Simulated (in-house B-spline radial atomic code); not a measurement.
**No⁷²⁺: excited configurations in jj coupling**

Aim: the energies of several excited configurations of No⁷²⁺ above a reference configuration, each from its own self-consistent run.

The numbers are computed with in-house B-spline radial atomic code version 1 (Dirac-Hartree-Fock, average of configuration, Fermi nucleus, basis-set limit), except any that are marked as measured or tabulated.

### Step 1. Starting point

```
element       : nobelium (Z = 102)
charge        : +72
electrons     : 30
configuration : 1s2 2s2 2p6 3s2 3p6 3d10 4s2
Hamiltonian   : Dirac-Coulomb
nucleus       : Fermi, rms radius 5.899 fm
```

Input settings:

```ini
Z = 102
electrons = 30.0
configuration = 1s2 2s2 2p6 3s2 3p6 3d10 4s2
hamiltonian = dirac
method = hf
spin_polarised = False
nucleus = fermi
rms_radius = 5.8989240695087215
mass_number = 259
atomic_mass = 259.100998364
speed_of_light = 137.035999084
```

From the earlier run of the reference: total energy -31794.105535 hartree. Levels, eight at most:

| orbital | occupation | energy (eV) | <r> (bohr) |
| --- | --- | --- | --- |
| 2p1/2 | 2 | -33447.8 | 0.03801 |
| 2p3/2 | 4 | -26921.3 | 0.04958 |
| 3s1/2 | 2 | -12417.9 | 0.1229 |
| 3p1/2 | 2 | -11997.0 | 0.1147 |
| 3p3/2 | 4 | -10370.5 | 0.1337 |
| 3d3/2 | 4 | -9761.06 | 0.1144 |
| 3d5/2 | 6 | -9450.10 | 0.1199 |
| 4s1/2 | 2 | -6122.82 | 0.2437 |

### Step 2. Run with 1s2 2s2 2p6 3s2 3p6 3d-4 3d+5 4s2 7f-1

In configurations, a minus sign after the shell means j = l − 1/2 and a plus sign j = l + 1/2; the count of electrons follows.

The settings differ from step 1 so:

```diff
@@ -2,3 +2,3 @@
 electrons = 30.0
-configuration = 1s2 2s2 2p6 3s2 3p6 3d10 4s2
+configuration = 1s2 2s2 2p6 3s2 3p6 3d-4 3d+5 4s2 7f-1
 hamiltonian = dirac
```

From the run's result record (rounded, not every field):

```text
status: converged
iterations: 8
energy [hartree]: {"total": -31503.1977413, "kinetic": 42463.7444324, "nuclear": -77937.185526, "coulomb": 4329.23636752, "exact_exchange": -358.993015258}
breit [hartree]: {"gaunt": 56.11973, "retardation": -5.505778, "frequency_dependence": -1.572841}
qed [hartree]: {"self_energy": 53.78533, "uehling": -16.01956, "wichmann_kroll": 0.9462686}
recoil [hartree]: 0.03933312
total_with_corrections [hartree]: -31415.4052602
orbitals [hartree, bohr; first row names the columns]:
  - ["name", "occ", "eps", "<r>"]
  - ["1s1/2", 2.0, -5719.1805, 0.011617]
  - ["2s1/2", 2.0, -1270.9827, 0.04769]
  - ["2p1/2", 2.0, -1236.5469, 0.037998]
  - ["2p3/2", 4.0, -996.36133, 0.049544]
  - ["3s1/2", 2.0, -461.60255, 0.12256]
  - ["3p1/2", 2.0, -446.48554, 0.11428]
  - ["3p3/2", 4.0, -385.96045, 0.13319]
  - ["3d3/2", 4.0, -364.44289, 0.11384]
  - ["3d5/2", 5.0, -352.79841, 0.11929]
  - ["4s1/2", 2.0, -228.04601, 0.24229]
  - ["7f5/2", 1.0, -56.215379, 0.89004]
sum_r [bohr^k]: {"-1": 764.4429, "1": 3.825664, "2": 1.341379}
energy_minus_base [hartree]: 290.907793
energy_minus_base_with_corrections [hartree]: 290.522699
```

Run time: 0.72 s. Hardware: 1 thread, shared host.

energy_minus_base is the energy less that of the reference run.

### Step 3. Run with 1s2 2s2 2p6 3s2 3p6 3d10 4s1 5f+1

The settings differ from step 2 so:

```diff
@@ -2,3 +2,3 @@
 electrons = 30.0
-configuration = 1s2 2s2 2p6 3s2 3p6 3d-4 3d+5 4s2 7f-1
+configuration = 1s2 2s2 2p6 3s2 3p6 3d10 4s1 5f+1
 hamiltonian = dirac
```

Results of the run:

```text
status: converged
iterations: 8
energy [hartree]: {"total": -31679.3718656, "kinetic": 42553.9157668, "nuclear": -78324.576394, "coulomb": 4458.26189095, "exact_exchange": -366.973129408}
breit [hartree]: {"gaunt": 56.29077, "retardation": -5.542491, "frequency_dependence": -1.583204}
qed [hartree]: {"self_energy": 53.47922, "uehling": -15.91875, "wichmann_kroll": 0.9407433}
recoil [hartree]: 0.03915653
total_with_corrections [hartree]: -31591.6664289
orbitals [hartree, bohr; first row names the columns]:
  - ["name", "occ", "eps", "<r>"]
  - ["1s1/2", 2.0, -5714.2934, 0.011617]
  - ["2s1/2", 2.0, -1265.6957, 0.047706]
  - ["2p1/2", 2.0, -1231.2705, 0.038]
  - ["2p3/2", 4.0, -991.28737, 0.049571]
  - ["3s1/2", 2.0, -457.69778, 0.12296]
  - ["3p1/2", 2.0, -442.3802, 0.1146]
  - ["3p3/2", 4.0, -382.54226, 0.13358]
  - ["3d3/2", 4.0, -360.21935, 0.11431]
  - ["3d5/2", 6.0, -348.80873, 0.11979]
  - ["4s1/2", 1.0, -226.09616, 0.24316]
  - ["5f7/2", 1.0, -110.26346, 0.41251]
sum_r [bohr^k]: {"-1": 768.2384, "1": 3.23405, "2": 0.5915569}
energy_minus_base [hartree]: 114.733669
energy_minus_base_with_corrections [hartree]: 114.26153
```

It took 0.72 s on 1 thread, shared host.

### Step 4. Configuration 1s2 2s2 2p6 3s2 3p-2 3p+3 3d10 4s2 5s1

The settings differ from step 3 so:

```diff
@@ -2,3 +2,3 @@
 electrons = 30.0
-configuration = 1s2 2s2 2p6 3s2 3p6 3d10 4s1 5f+1
+configuration = 1s2 2s2 2p6 3s2 3p-2 3p+3 3d10 4s2 5s1
 hamiltonian = dirac
```

Results of the run:

```text
status: converged
iterations: 8
energy [hartree]: {"total": -31548.6092934, "kinetic": 42518.314634, "nuclear": -78091.0074736, "coulomb": 4382.78677003, "exact_exchange": -358.703223818}
breit [hartree]: {"gaunt": 55.89385, "retardation": -5.461229, "frequency_dependence": -1.493625}
qed [hartree]: {"self_energy": 53.80864, "uehling": -16.06177, "wichmann_kroll": 0.9484233}
recoil [hartree]: 0.03935825
total_with_corrections [hartree]: -31460.9356529
orbitals [hartree, bohr; first row names the columns]:
  - ["name", "occ", "eps", "<r>"]
  - ["1s1/2", 2.0, -5717.8301, 0.011617]
  - ["2s1/2", 2.0, -1268.9322, 0.047687]
  - ["2p1/2", 2.0, -1234.6092, 0.037987]
  - ["2p3/2", 4.0, -994.2559, 0.049591]
  - ["3s1/2", 2.0, -459.47905, 0.12262]
  - ["3p1/2", 2.0, -444.55908, 0.11436]
  - ["3p3/2", 3.0, -384.51083, 0.13324]
  - ["3d3/2", 4.0, -362.44845, 0.11399]
  - ["3d5/2", 6.0, -350.70658, 0.11942]
  - ["4s1/2", 2.0, -226.8138, 0.24254]
  - ["5s1/2", 1.0, -135.48972, 0.40448]
sum_r [bohr^k]: {"-1": 765.952, "1": 3.32869, "2": 0.6251881}
energy_minus_base [hartree]: 245.496241
energy_minus_base_with_corrections [hartree]: 244.992306
```

It took 0.6 s on 1 thread, shared host.

### Step 5. Configuration 1s2 2s2 2p6 3s2 3p-1 3p+4 3d10 4s2 7g-1

The settings differ from step 4 so:

```diff
@@ -2,3 +2,3 @@
 electrons = 30.0
-configuration = 1s2 2s2 2p6 3s2 3p-2 3p+3 3d10 4s2 5s1
+configuration = 1s2 2s2 2p6 3s2 3p-1 3p+4 3d10 4s2 7g-1
 hamiltonian = dirac
```

Results of the run:

```text
status: converged
iterations: 8
energy [hartree]: {"total": -31408.4590698, "kinetic": 42153.4477256, "nuclear": -77521.541914, "coulomb": 4315.12238194, "exact_exchange": -355.487263362}
breit [hartree]: {"gaunt": 55.19852, "retardation": -5.440509, "frequency_dependence": -1.61095}
qed [hartree]: {"self_energy": 53.6195, "uehling": -15.95787, "wichmann_kroll": 0.9418379}
recoil [hartree]: 0.03977989
total_with_corrections [hartree]: -31321.6687622
orbitals [hartree, bohr; first row names the columns]:
  - ["name", "occ", "eps", "<r>"]
  - ["1s1/2", 2.0, -5722.0543, 0.011615]
  - ["2s1/2", 2.0, -1271.7093, 0.047667]
  - ["2p1/2", 2.0, -1237.0158, 0.038012]
  - ["2p3/2", 4.0, -997.18555, 0.049527]
  - ["3s1/2", 2.0, -461.32812, 0.12255]
  - ["3p1/2", 1.0, -446.90952, 0.11418]
  - ["3p3/2", 4.0, -386.21438, 0.13313]
  - ["3d3/2", 4.0, -363.93283, 0.11382]
  - ["3d5/2", 6.0, -352.87925, 0.11925]
  - ["4s1/2", 2.0, -228.02157, 0.24224]
  - ["7g7/2", 1.0, -55.049905, 0.85524]
sum_r [bohr^k]: {"-1": 760.367, "1": 3.795009, "2": 1.274326}
energy_minus_base [hartree]: 385.646465
energy_minus_base_with_corrections [hartree]: 384.259197
```

Run time: 0.76 s. Hardware: 1 thread, shared host.

Radial density 4πr²n(r) and radial functions P(r) = rR(r):

| r (bohr) | 4πr²n | 3p3/2 | 7g7/2 |
| --- | --- | --- | --- |
| 0.00124 | 52.13 | 0.0259 | 0.0000 |
| 0.00187 | 79.80 | 0.0538 | 0.0000 |
| 0.00282 | 114.1 | 0.1098 | 0.0000 |
| 0.00424 | 147.4 | 0.2172 | 0.0000 |
| 0.00639 | 166.2 | 0.4150 | 0.0000 |
| 0.00963 | 158.4 | 0.7469 | 0.0000 |
| 0.0145 | 139.4 | 1.2215 | 0.0001 |
| 0.0219 | 153.7 | 1.7125 | 0.0004 |
| 0.0329 | 192.8 | 1.7924 | 0.0023 |
| 0.0496 | 171.7 | 0.8247 | 0.0127 |
| 0.0748 | 146.2 | -1.2700 | 0.0607 |
| 0.113 | 160.0 | -2.9340 | 0.2350 |
| 0.170 | 73.33 | -2.3598 | 0.6341 |
| 0.256 | 18.42 | -0.7366 | 0.8489 |
| 0.385 | 2.001 | -0.0658 | -0.2803 |
| 0.581 | 0.5751 | -0.0009 | -0.7506 |
| 0.875 | 1.683 | 0.0000 | 1.2970 |
| 1.32 | 0.3089 | 0.0000 | 0.5558 |
| 1.99 | 0.0001717 | 0.0000 | 0.0131 |
| 2.99 | 1.312e-09 | 0.0000 | 0.0000 |

On the record's full grid the radial density has clear maxima near r = 0.0064, 0.033, 0.092, 0.88 bohr.

X-ray form factor of the spherical density:

| sinθ/λ (1/Å) | f (electrons) |
| --- | --- |
| 0 | 30.000 |
| 0.1 | 29.908 |
| 0.2 | 29.648 |
| 0.3 | 29.266 |
| 0.4 | 28.818 |
| 0.6 | 27.905 |
| 0.8 | 27.039 |
| 1 | 26.090 |
| 1.4 | 23.677 |
| 1.8 | 21.049 |
| 2.5 | 16.679 |
| 4 | 9.911 |
| 6 | 5.965 |

### Step 6. Run with 1s2 2s2 2p6 3s2 3p6 3d-3 3d+6 4s2 6g+1

The settings differ from step 5 so:

```diff
@@ -2,3 +2,3 @@
 electrons = 30.0
-configuration = 1s2 2s2 2p6 3s2 3p-1 3p+4 3d10 4s2 7g-1
+configuration = 1s2 2s2 2p6 3s2 3p6 3d-3 3d+6 4s2 6g+1
 hamiltonian = dirac
```

Results of the run:

```text
status: converged
iterations: 8
energy [hartree]: {"total": -31510.3621669, "kinetic": 42446.614605, "nuclear": -77935.9529677, "coulomb": 4337.49194442, "exact_exchange": -358.515748646}
breit [hartree]: {"gaunt": 55.93706, "retardation": -5.501918, "frequency_dependence": -1.581393}
qed [hartree]: {"self_energy": 53.8134, "uehling": -16.02048, "wichmann_kroll": 0.9463196}
recoil [hartree]: 0.03941362
total_with_corrections [hartree]: -31422.7297777
orbitals [hartree, bohr; first row names the columns]:
  - ["name", "occ", "eps", "<r>"]
  - ["1s1/2", 2.0, -5719.2026, 0.011617]
  - ["2s1/2", 2.0, -1270.8842, 0.047685]
  - ["2p1/2", 2.0, -1236.2304, 0.037981]
  - ["2p3/2", 4.0, -996.44445, 0.049547]
  - ["3s1/2", 2.0, -461.19252, 0.12253]
  - ["3p1/2", 2.0, -445.5554, 0.11428]
  - ["3p3/2", 4.0, -385.74195, 0.13312]
  - ["3d3/2", 3.0, -363.95287, 0.11379]
  - ["3d5/2", 6.0, -352.46526, 0.11923]
  - ["4s1/2", 2.0, -227.53892, 0.2423]
  - ["6g9/2", 1.0, -74.781966, 0.593]
sum_r [bohr^k]: {"-1": 764.4308, "1": 3.533188, "2": 0.8426309}
energy_minus_base [hartree]: 283.743368
energy_minus_base_with_corrections [hartree]: 283.198182
```

Wall time 0.73 s (1 thread, shared host).

### Step 7. All configurations in order

| net move | configuration | energy above the reference (eV) | with Breit, QED, recoil (eV) | largest <r> (bohr) |
| --- | --- | --- | --- | --- |
| 4s → 5f7/2 | 1s2 2s2 2p6 3s2 3p6 3d10 4s1 5f+1 | 3122.06 | 3109.21 | 0.413 |
| 3p3/2 → 5s | 1s2 2s2 2p6 3s2 3p-2 3p+3 3d10 4s2 5s1 | 6680.29 | 6666.58 | 0.404 |
| 3d3/2 → 6g9/2 | 1s2 2s2 2p6 3s2 3p6 3d-3 3d+6 4s2 6g+1 | 7721.05 | 7706.22 | 0.593 |
| 3d5/2 → 7f5/2 | 1s2 2s2 2p6 3s2 3p6 3d-4 3d+5 4s2 7f-1 | 7916.00 | 7905.53 | 0.890 |
| 3p1/2 → 7g7/2 | 1s2 2s2 2p6 3s2 3p-1 3p+4 3d10 4s2 7g-1 | 10494.0 | 10456.2 | 0.855 |

**Reading.** The lowest of them is 4s → 5f7/2 at 3122.06 eV and the highest 3p1/2 → 7g7/2 at 10494.0 eV. 4 of them lie more than 2 % above the ionisation threshold that Koopmans' theorem gives (6122.82 eV), where such states can decay by emitting an electron. These are averages over configurations, without correlation, not spectroscopic levels.
